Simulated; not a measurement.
# SiRu3F: one candidate of a structure search

Where does this trial cell of SiRu3F go when cell and atoms are let free?

Method: DFT PBE, scalar-relativistic, plane waves, PAW.

## Step 1: The starting structure

Symmetry: Pm-3m, No. 221, cubic system. Conventional cell: a = 4.038 Å, b = 4.038 Å, c = 4.038 Å, α = 90.00°, β = 90.00°, γ = 90.00°. Si (site symmetry m-3m) has 12 Ru at 2.86 Å as nearest neighbours. Around Ru (site symmetry 4/mmm) lie 2 F at 2.02 Å and 4 Si at 2.86 Å and 8 Ru at 2.86 Å. F (site symmetry m-3m) is surrounded by 6 Ru at 2.02 Å.

Structure file:

```
CELL_PARAMETERS angstrom
4.03771 0.00000 0.00000
0.00000 4.03771 0.00000
0.00000 0.00000 4.03771
ATOMIC_POSITIONS crystal
Si 0.00000 0.00000 0.00000
Ru 0.00000 0.50000 0.50000
Ru 0.50000 0.00000 0.50000
Ru 0.50000 0.50000 0.00000
F 0.50000 0.50000 0.50000
```

A structure generator made this guess: species swapped into a database cell of LuBRh3 (Pm-3m, No. 221), with Si on the Lu sites, F on the B sites and Ru on the Rh sites. Lengths come from tabulated atomic sizes and are only a guess.

## Step 2: A first look at the guess

input.yaml reads:

```yaml
crystal:
  lattice:
    - [4.03770805, 0.0, 0.0]
    - [0.0, 4.03770805, 0.0]
    - [0.0, 0.0, 4.03770805]
  atoms:
    - { symbol: Si, position: [0.0, 0.0, 0.0] }
    - { symbol: Ru, position: [0.0, 0.5, 0.5], spin: 1.0 }
    - { symbol: Ru, position: [0.5, 0.0, 0.5], spin: 1.0 }
    - { symbol: Ru, position: [0.5, 0.5, 0.0], spin: 1.0 }
    - { symbol: F, position: [0.5, 0.5, 0.5] }
basis:
  ecutwfc: 420
kpoints:
  mp_grid: { grid: [4, 4, 4] }
hamiltonian:
  xc: pbe
scf:
  occupations: { method: gaussian, width: 0.1 }
  lower_state_search: "off"
output:
  forces: true
  stress: true
  eigenvalues: true
  populations: true
magnetization:
  spin_polarized: true
```

On the command line:

```console
$ dft run input.yaml --threads 1 --pin off --max-ram 2048MiB --backend cpu --events-out ev --progress --plain --runs-dir out
```

Output (excerpt; [...] marks lines left out):

```text
[...]
SCF converged after 18 iterations
Magnetization: 0.0000 μB (29.5000 up, 29.5000 down)
Absolute magnetization: 0.0000 μB (∫|ρ↑−ρ↓|, with the PAW one-centre terms)
Spin contamination: 0.0000 ħ² per cell (⟨S²⟩ above its minimum at these occupations)
Per-site moments (μB) at R_I (Å): [(-1.383770025591068e-6, 1.177724931325186), (3.974743627819187e-6, 0.8327772853125001), (3.974743627906947e-6, 0.8327772853125001), (3.974743627861371e-6, 0.8327772853125001), (6.760582898602897e-7, 0.8327772853125001)]
Free energy (F): -19072.324499 eV
[...]
E sigma→0 (E₀):  -19072.304730 eV
Entropy (-TS):   -0.039539 eV (-7.908 meV/atom)
Fermi energy:    18.159470 eV
[...]
--- Forces (eV/Å), atoms counted from 1 ---
  atom   1  Si    -0.00000000    -0.00000000    -0.00000000
  atom   2  Ru     0.00000000    -0.00000000     0.00000000
  atom   3  Ru     0.00000000    -0.00000000     0.00000000
  atom   4  Ru     0.00000000    -0.00000000     0.00000000
  atom   5  F      0.00000000    -0.00000000     0.00000000
[...]
--- Stress (GPa, compression-positive) ---
       10.783840       0.000000       0.000000
        0.000000      10.783840       0.000000
        0.000000       0.000000      10.783840
  P = ⅓ Tr σ = 10.7838 GPa (107.838 kbar)
--- Band table (eV; the first three rows and the last of 20) ---
[...]
--- Löwdin populations: 5 sites ---
  site symbol       q [e]    m [muB]
     0     Si      4.1149    -0.0000
     1     Ru     15.7806     0.0000
     2     Ru     15.7806     0.0000
     3     Ru     15.7806     0.0000
     4      F      7.2148     0.0000
  spilling = 0.005567 (of n_electrons = 59.000000)
```

Run time: 6.2 s. Hardware: 1 thread of Arm Neoverse V2, shared host; peak memory 0.38 GiB.

Per atom:

```tsv
atom	Löwdin electrons
Si1	4.12
Ru2	15.78
Ru3	15.78
Ru4	15.78
F5	7.21
```

The Löwdin counts miss 0.33 of the 59 electrons, which the atomic orbitals do not span, so they are no charges.

The probe gives pressure 10.8 GPa, largest force 0.00 eV/Å, gap on this mesh none (metal). A guess like this is first relaxed loosely on the coarse mesh.

## Step 3: A loose first relaxation

Edit input.yaml of step 2 so:

```diff
@@ -27 +27,6 @@
   spin_polarized: true
+relax:
+  adjacent_minimum: "off"
+  f_tol: 0.04
+  max_steps: 70
+  cell: { stress_tol: 0.4 }
```

On the command line:

```console
$ dft run input.yaml --threads 1 --pin off --max-ram 2048MiB --backend cpu --events-out ev --progress --plain --runs-dir out
```

Output (excerpt; [...] marks lines left out):

```text
Warning: RAYON_NUM_THREADS=1 ignored (pool sized by the plan → 1); use --threads N
[...]
Pseudopotentials: kind: paw
Pseudopotential: Si, paw, valence charge 4, recommended cutoff 420 eV (normal), Si.paw
Pseudopotential: Ru, paw, valence charge 16, recommended cutoff 420 eV (normal), Ru.paw
Pseudopotential: F, paw, valence charge 7, recommended cutoff 420 eV (normal), F.paw
Functional definition: PBE
[...]
Crystal: 5 atoms, lattice volume = 65.827 Å³
Basis set: ecut = 420 eV, 1309 PW (Γ), exchange–correlation on 54×54×54 points (8 copies of the dense FFT grid, shifted against one another)
Bands: 38, of which v1, the nominal top of the filled ones, is band 30 counted from 1 (29 counted from 0)
Symmetry: 48 space group operations
Space group: Pm-3m (ITA 221), of the structure as read, at distance tolerance 4.0e-5 Å
Magnetic group: BNS 221.92 (UNI 1594), of the structure as read, at distance tolerance 4.0e-5 Å
k-points: 10 of 64
[...]
Starting moments: Σ|m| = 3 μB on 3 of 5 sites
[...]
WARN: the starting moments were not kept: the SCF closed with an absolute magnetisation of 1.8e-5 μB, where they sum to 3 μB in size (3 sites). That is at most 0.1 of that sum. Measured as dr2_m measures the in/out step, that magnetisation stands 4.8e-11 eV from none, at or under the [...]
  P = ⅓ Tr σ = -0.0775 GPa (-0.775 kbar)
--- Band table (eV; the first three rows and the last of 20) ---
[...]
--- Relaxed structure (2 steps of the walk, 2 accepted, 1 SCFs on fresh bases) ---
  F+E_penalty+E_count = -19072.44634823 eV   max|allowed force component| = 2.868e-29 eV/Å   (the final SCF, on the basis selected at the relaxed cell)
  cell:  # Å, volume = 69.6927 Å³
    - [4.115245340927908, 1.0191379289049122e-33, 5.135813185032629e-34]
    - [1.0191379289049122e-33, 4.115245340927908, -1.2839532962581572e-34]
    - [5.135813185032629e-34, -1.2839532962581572e-34, 4.115245340927908]
  atoms:
    - { symbol: Si, position: [1.2421508691071475e-36, -1.7390112167500068e-37, -6.210754345535738e-38] }
    - { symbol: Ru, position: [-7.452905214642923e-37, 0.5, 0.5] }
    - { symbol: Ru, position: [0.5, 4.471743128785513e-37, 0.5] }
    - { symbol: Ru, position: [0.5, 0.5, 6.210754345536036e-38] }
    - { symbol: F, position: [0.5, 0.5, 0.5] }
--- Löwdin populations: 5 sites ---
  site symbol       q [e]    m [muB]
     0     Si      4.1442     0.0000
     1     Ru     15.7656     0.0000
     2     Ru     15.7656     0.0000
     3     Ru     15.7656     0.0000
     4      F      7.2458     0.0000
  spilling = 0.005307 (of n_electrons = 59.000000)
```

It took 14 s on 1 thread of Arm Neoverse V2, shared host; peak memory 0.41 GiB.

Step by step:

```csv
step,E - E(step 1) (eV/cell),largest force component (eV/Å),pressure (GPa),volume (Å³)
1,0.0000,0.0000,10.78,65.83
2,-0.1146,0.0000,-0.24,69.69
3,-0.1218,0.0000,-0.08,69.69
```

Step 1 is the start. Step 3 repeats the geometry before it on a plane-wave basis chosen anew for that cell, so its energy need not be comparable with the rows above.

|  | before | after | change |
| --- | --- | --- | --- |
| a (Å) | 4.038 | 4.115 | +1.9 % |
| b (Å) | 4.038 | 4.115 | +1.9 % |
| c (Å) | 4.038 | 4.115 | +1.9 % |
| volume (Å³/atom) | 13.17 | 13.94 | +5.9 % |
| shortest distance (Å) | 2.019 | 2.058 | +1.9 % |
| space group (0.01 Å) | Pm-3m | Pm-3m | same |

The run keeps the 48 symmetry operations of the start, so it could not have lowered the symmetry.

By site:

```tsv
atom	Löwdin electrons
Si1	4.14
Ru2	15.77
Ru3	15.77
Ru4	15.77
F5	7.25
```

The Löwdin counts miss 0.31 of the 59 electrons, which the atomic orbitals do not span, so they are no charges.

[end of part 1 of 2]
